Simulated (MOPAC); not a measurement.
# BH3SO2 (SMILES OB(O)S) at MNDO

What is the vertical ionisation energy of BH3SO2 at MNDO? 

The results are computed with MOPAC 23.2.5.

14 further runs of the same task are left out: 14 set aside as unsound or not needed.

## 1. The system as given

BH3SO2 has 7 atoms, charge 0, and is taken as a singlet. SMILES: `OB(O)S`. The shape was relaxed beforehand at MNDO. This is one conformer, not always the lowest.

Bond lengths: O1–B2 1.374 Å, B2–O3 1.359 Å, B2–S4 1.746 Å, O1–H5 0.943 Å, O3–H6 0.946 Å, S4–H7 1.303 Å. Angles: O1–B2–O3 115.6°, O1–B2–S4 127.8°, O3–B2–S4 116.6°, B2–O1–H5 117.2°, B2–O3–H6 118.1°, B2–S4–H7 101.9°.

## 2. The harmonic vibrations at MNDO

Contents of mol.mop:

```
MNDO FORCE THERMO(298,398,100) THREADS=1 AUX(PRECISION=6)
BH3O2S charge 0
OB(O)S
O     -0.274741 +1     1.142885 +1     0.115075 +1
B      0.155474 +1    -0.160656 +1     0.176404 +1
O      0.872665 +1    -0.491384 +1     1.282721 +1
S     -0.109930 +1    -1.430690 +1    -0.992074 +1
H     -0.774440 +1     1.396551 +1    -0.642898 +1
H      1.029129 +1     0.180449 +1     1.930053 +1
H     -0.806120 +1    -0.814185 +1    -1.905404 +1
```

Command:

```bash
mopac mol.mop
```

mol.out:

```text
MOPAC v23.2.5
MNDO CALCULATION RESULTS
[...]
           Empirical Formula: H3 O2 B S  =     7 atoms
      MOLECULAR POINT GROUP   :   Cs
[...]
 DIPOLE           X         Y         Z       TOTAL
 POINT-CHG.     0.245    -0.814     0.000     0.850
 HYBRID        -2.488    -0.143     0.000     2.492
 SUM           -2.243    -0.957     0.000     2.438
          GRADIENT NORM =   0.01551
[...]
          ZERO POINT ENERGY      30.071 KCAL/MOL
[...]
 FREQUENCY           251.90         S 4 -- H 7         +88.0% ( 98.6%)      0.0%
[...]
 FREQUENCY           353.78         B 2 -- O 3         +33.6% (195.4%)      2.4%
[...]
 FREQUENCY          1645.36         B 2 -- O 3         +40.1% ( 88.3%)     98.6%
[...]
 FREQUENCY          2993.49         S 4 -- H 7         +99.9% (100.0%)    100.0%
[...]
 FREQUENCY          3995.02         O 3 -- H 6         +99.6% (100.0%)     99.9%
[...]
 FREQUENCY          4033.43         O 1 -- H 5         +99.6% (100.0%)     99.9%
[...]
   TEMP. (K)   PARTITION FUNCTION   H.O.F.    ENTHALPY  HEAT CAPACITY ENTROPY
                                   KCAL/MOL   CAL/MOLE    CAL/K/MOL  CAL/K/MOL
 298.00  VIB.     0.2589D+01                  1173.1584     9.8164     5.8271
         ROT.     0.6999D+05                   888.2803     2.9808    25.1503
         INT.     0.1812D+06                  2061.4387    12.7972    30.9774
         TRA.     0.6646D+27                  1480.4672     4.9680    38.9710
         TOT.                     -168.408    3541.9058    17.7652    69.9485
 298.00  VIB.     0.2589D+01                  1173.1584     9.8164     5.8271
         ROT.     0.6999D+05                   888.2803     2.9808    25.1503
[...]
           FORCE CONSTANT IN CARTESIAN COORDINATES (Millidynes/A)
    ATOM   CHEMICAL       X               Y               Z
   NUMBER   SYMBOL  FORCE CONSTANT  FORCE CONSTANT  FORCE CONSTANT
      1       O       10.478868        8.770669        0.396240
      2       B       11.198570       11.025487        1.779414
      3       O        6.553884       13.010187        0.492995
      4       S        4.912171        5.987278        0.190516
      5       H        2.822974        7.130897        0.126105
      6       H        3.391155        6.467555        0.173012
      7       H        2.372923        3.272089        0.037639
[...]
 * JOB ENDED NORMALLY *
[...]
```

Wall time 0.14 s (1 thread of AMD EPYC 7R13 (Zen 3), shared host).

## 3. The doublet cation: the energy at MNDO

Contents of run.mop:

```
MNDO DOUBLET CHARGE=1 DISP 1SCF AUX(PRECISION=9) THREADS=1


O     -0.274741 +1     1.142885 +1     0.115075 +1
B      0.155474 +1    -0.160656 +1     0.176404 +1
O      0.872665 +1    -0.491384 +1     1.282721 +1
S     -0.109930 +1    -1.430690 +1    -0.992074 +1
H     -0.774440 +1     1.396551 +1    -0.642898 +1
H      1.029129 +1     0.180449 +1     1.930053 +1
H     -0.806120 +1    -0.814185 +1    -1.905404 +1
```

Command:

```bash
mopac run.mop
```

run.out, cut to the lines that bear on the results:

```text
MOPAC v23.2.5
MNDO CALCULATION RESULTS
[...]
           Empirical Formula: H3 O2 B S  =     7 atoms
      MOLECULAR POINT GROUP   :   Cs
[...]
     SCF FIELD WAS ACHIEVED
[...]
                              SUM =         60.20909 KCAL/MOL = FINAL HEAT OF FORMATION
          TOTAL ENERGY            =       -979.88067 EV
          ELECTRONIC ENERGY       =      -2402.62664 EV
          CORE-CORE REPULSION     =       1422.74598 EV
          COSMO AREA              =        101.30 SQUARE ANGSTROMS
          COSMO VOLUME            =         85.29 CUBIC ANGSTROMS
          IONIZATION POTENTIAL    =         17.621559 EV
          ALPHA SOMO LUMO (EV)    =        -17.951 -6.469
          BETA  SOMO LUMO (EV)    =        -17.622 -9.606
          NO. OF ALPHA ELECTRONS  =         12
          NO. OF BETA  ELECTRONS  =         11
          MOLECULAR WEIGHT        =         77.8925         POINT GROUP:  Cs
[...]
                             CARTESIAN COORDINATES
   1    O       -0.274741000     1.142885000     0.115075000
   2    B        0.155474000    -0.160656000     0.176404000
   3    O        0.872665000    -0.491384000     1.282721000
   4    S       -0.109930000    -1.430690000    -0.992074000
   5    H       -0.774440000     1.396551000    -0.642898000
   6    H        1.029129000     0.180449000     1.930053000
   7    H       -0.806120000    -0.814185000    -1.905404000
           Empirical Formula: H3 O2 B S  =     7 atoms
      MOLECULAR POINT GROUP   :   Cs
[...]
              NET ATOMIC CHARGES AND DIPOLE CONTRIBUTIONS
  ATOM NO.   TYPE          CHARGE      No. of ELECS.   s-Pop       p-Pop
    1          O          -0.184988        6.1850     1.76847     4.41652
    2          B          -0.089197        3.0892     1.13629     1.95291
    3          O          -0.166422        6.1664     1.75700     4.40943
    4          S           0.914773        5.0852     1.84124     3.24399
    5          H           0.236727        0.7633     0.76327
    6          H           0.276356        0.7236     0.72364
    7          H           0.012751        0.9872     0.98725
 DIPOLE           X         Y         Z       TOTAL
 POINT-CHG.    -1.009    -2.817    -3.345     4.488
 HYBRID        -0.808     2.010    -0.354     2.195
 SUM           -1.817    -0.807    -3.699     4.199
[...]
                    (S**2)  =    0.755303
[...]
 * JOB ENDED NORMALLY *
[...]
```

Wall time 0.06 s (1 thread of AMD EPYC 7R13 (Zen 3), shared host).

## 4. What came out

At MNDO:

```
                                          quantity            value
                    run 2, MNDO: heat of formation  -168.4 kcal/mol
           run 2, MNDO: lowest harmonic wavenumber         252 cm⁻¹
          run 2, MNDO: highest harmonic wavenumber        4033 cm⁻¹
                    run 2, MNDO: zero-point energy     125.8 kJ/mol
                      doublet cation: total energy     -36.00995 Eh
        doublet cation: HOMO energy (over α and β)        -17.62 eV
        doublet cation: LUMO energy (over α and β)         -9.61 eV
                 doublet cation: heat of formation    60.2 kcal/mol
                              doublet cation: ⟨S²⟩            0.755
vertical ionisation energy (to the doublet cation)         9.914 eV
```

In words: Removing an electron at fixed nuclei costs 9.91 eV (957 kJ/mol). All 15 modes (run 2, MNDO) are real, so the shape is a minimum at this level.
